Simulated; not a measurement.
# C on GdMg2 (111)

Aim: for GdMg2, cut and relax a (111) slab, then compare the adsorption sites of C.

Program: an electronic-structure code. Level of theory: DFT PBE+U, scalar-relativistic, plane waves, PAW. These are calculated values, not measurements.

### Step 1. Starting point

Symmetry: Fd-3m, No. 227, cubic system. The conventional cell has a = 8.605 Å, b = 8.605 Å, c = 8.605 Å, α = 90.00°, β = 90.00°, γ = 90.00°. Gd (site symmetry -43m) has 12 Mg at 3.57 Å and 4 Gd at 3.73 Å as nearest neighbours. Around Mg (site symmetry -3m) lie 6 Mg at 3.04 Å.

Coordinates:

```xyz
6
Lattice="0.0000 4.3027 4.3027 4.3027 0.0000 4.3027 4.3027 4.3027 0.0000" Properties=species:S:1:pos:R:3 pbc="T T T"
Gd    6.4541    6.4541    6.4541
Gd    4.3027    4.3027    4.3027
Mg    1.0757    1.0757    1.0757
Mg    1.0757    3.2270    3.2270
Mg    3.2270    1.0757    3.2270
Mg    3.2270    3.2270    1.0757
```

This cell was relaxed beforehand with the same method: volume 26.55 Å³/atom, gap on the mesh none (metal), site moments up to 7.6 μB.

### Step 2. A coarse run to find the state of the open shells

input.yaml reads:

```yaml
crystal:
  lattice:
    - [6.0849394204, 0.0, 0.0]
    - [-3.0424697102, 5.2697121185, 0.0]
    - [3.0424697102, 1.7565707062, 4.9683322319]
  atoms:
    - { symbol: Gd, position: [0.5, 0.25, 0.25], spin: 8.33 }
    - { symbol: Gd, position: [0.0, 0.5, 0.5], spin: 8.33 }
    - { symbol: Mg, position: [0.75, 0.875, 0.375] }
    - { symbol: Mg, position: [0.25, 0.875, 0.875] }
    - { symbol: Mg, position: [0.25, 0.375, 0.875] }
    - { symbol: Mg, position: [0.75, 0.875, 0.875] }
basis:
  ecutwfc: 420
kpoints:
  mp_grid: { grid: [4, 4, 4] }
hamiltonian:
  xc: pbe
  hubbard: { sites: [{ species: Gd, l: f, u_eff: 6.0 }] }
scf:
  occupations: { method: gaussian, width: 0.1 }
output:
  forces: true
  stress: true
  eigenvalues: true
  hubbard: { sites: [{ species: Gd, l: f }] }
  populations: true
magnetization:
  spin_polarized: true
```

Command:

```
> dft run input.yaml --threads 4 --pin off --max-ram 10240MiB --backend cpu --events-out ev --progress --plain --runs-dir out
```

Log (excerpt; [...] marks lines left out):

```text
[...]
SCF converged after 10 iterations
Magnetization: 16.9962 μB (46.4981 up, 29.5019 down)
Absolute magnetization: 17.0286 μB (∫|ρ↑−ρ↓|, with the PAW one-centre terms)
Spin contamination: 0.0533 ħ² per cell (⟨S²⟩ above its minimum at these occupations)
Per-site moments (μB) at R_I (Å): [(7.664250296736033, 1.471639937361888), (7.664250296736037, 1.471639937361888), (0.06077865144470852, 1.2550187554523207), (0.06077865144470666, 1.2550187554523207), (0.060778651444705845, 1.2550187554523207), (0.06077865144470747, 1.2550187554523207)]
Free energy (F): -26360.040784 eV
[...]
E sigma→0 (E₀):  -26360.023378 eV
Entropy (-TS):   -0.034813 eV (-5.802 meV/atom)
[...]
     5     Mg      9.1963    -0.0140
  spilling = 0.022622 (of n_electrons = 76.000000)
--- Occupation matrices: 2 shells (run DFT+U table (all-electron-ortho-atomic); ε = 3.01e-3) ---
  Gd0 f_4F: site group Td (-43m)
  Gd0 f_4F up     Tr n = 6.9981  λ = 1.000 1.000 1.000 1.000 1.000 1.000 1.000  [7× z3 0.14 (T1 0.43) T1(0.43)]
  Gd0 f_4F dn     Tr n = 0.0043  λ = 0.000 0.001 0.001 0.001 0.001 0.001 0.001  [7× z3 0.14 (T1 0.43) T1(0.43)]
  Gd1 f_4F: site group Td (-43m)
  Gd1 f_4F up     Tr n = 6.9981  λ = 1.000 1.000 1.000 1.000 1.000 1.000 1.000  [7× z3 0.14 (T1 0.43) T1(0.43)]
  Gd1 f_4F dn     Tr n = 0.0043  λ = 0.000 0.001 0.001 0.001 0.001 0.001 0.001  [7× z3 0.14 (T1 0.43) T1(0.43)]
  Tr n, λ and their labels are of the run-group-symmetrised matrices; stabiliser: 48 of 96 elements of G0×{1,Θ} (closed), max defect 7.4e-15 at τ = 6.4e-4
```

It took 6.4 s on 4 threads of Intel Xeon at 2.70GHz, shared host; peak memory 0.69 GiB.

This run only sets the occupation of the shells, which the finer runs take over.

### Step 3. The bulk in the cell of the plane

Edit input.yaml of step 2 so:

```diff
@@ -15,3 +15,3 @@
 kpoints:
-  mp_grid: { grid: [4, 4, 4] }
+  mp_grid: { grid: [6, 6, 6] }
 hamiltonian:
@@ -21,2 +21,3 @@
   occupations: { method: gaussian, width: 0.1 }
+  lower_state_search: "off"
 output:
@@ -29 +30,7 @@
   spin_polarized: true
+checkpoint:
+  read: start.run
+  write: ck
+  compress: false
+  write_wavefunctions: false
+  write_every: 100000
```

Command:

```
> dft run input.yaml --threads 4 --pin off --max-ram 10240MiB --backend cpu --events-out ev --progress --plain --runs-dir out
```

Log (excerpt; [...] marks lines left out):

```text
Warning: RAYON_NUM_THREADS=4 ignored (pool sized by the plan → 4); use --threads N
Gd: projections on atomic orbitals take those of the free atom [Kr 4d10] 4f7 5s2 5p6 5d1 6s2, of charge +0.00 (hamiltonian.pseudopotentials.projection_atoms); the dataset's partial waves leave at most 2.5e-4 of an orbital's norm unspanned inside its sphere
[...]
  Gd1 f_4F: site group Td (-43m)
  Gd1 f_4F up     Tr n = 6.9981  λ = 1.000 1.000 1.000 1.000 1.000 1.000 1.000  [7× z3 0.14 (T1 0.43) T1(0.43)]
  Gd1 f_4F dn     Tr n = 0.0052  λ = 0.000 0.001 0.001 0.001 0.001 0.001 0.001  [z3 0.56 (A1 1.00) A1(1.00) | 3× z(x2-y2) 0.28 (T2 1.00) T2(1.00) | 3× x(x2-3y2) 0.33 (T1 1.00) T1(1.00)]
  Tr n, λ and their labels are of the run-group-symmetrised matrices; stabiliser: 48 of 96 elements of G0×{1,Θ} (closed), max defect 7.3e-15 at τ = 3.7e-5
```

It took 6.7 s on 4 threads of Intel Xeon at 2.70GHz, shared host; peak memory 0.76 GiB.

start.run is the saved state of the run that this one goes on from.

Bulk reference and slab share their plane, in-plane mesh and smearing. Its energy with the smearing taken to zero: -4393.3381 eV/atom.

### Step 4. Cutting the slab

Planes are indexed in the bulk's conventional cell (Fd-3m (No. 227)), a = 8.605 Å, b = 8.605 Å, c = 8.605 Å, α = 90.00°, β = 90.00°, γ = 90.00°.

A (111) slab, 6.2 Å thick as cut, with 17 Å of vacuum; its outer planes are Gd (top) and Gd (bottom).

The slab as cut. Its planes from the bottom up:

| plane | atoms per cell | height over the lowest (Å) |
| --- | --- | --- |
| 1 | Gd | 0.00 |
| 2 | Mg | 0.62 |
| 3 | Gd | 1.24 |
| 4 | Mg3 | 3.11 |
| 5 | Gd | 4.97 |
| 6 | Mg | 5.59 |
| 7 | Gd | 6.21 |

[end of part 1 of 4]
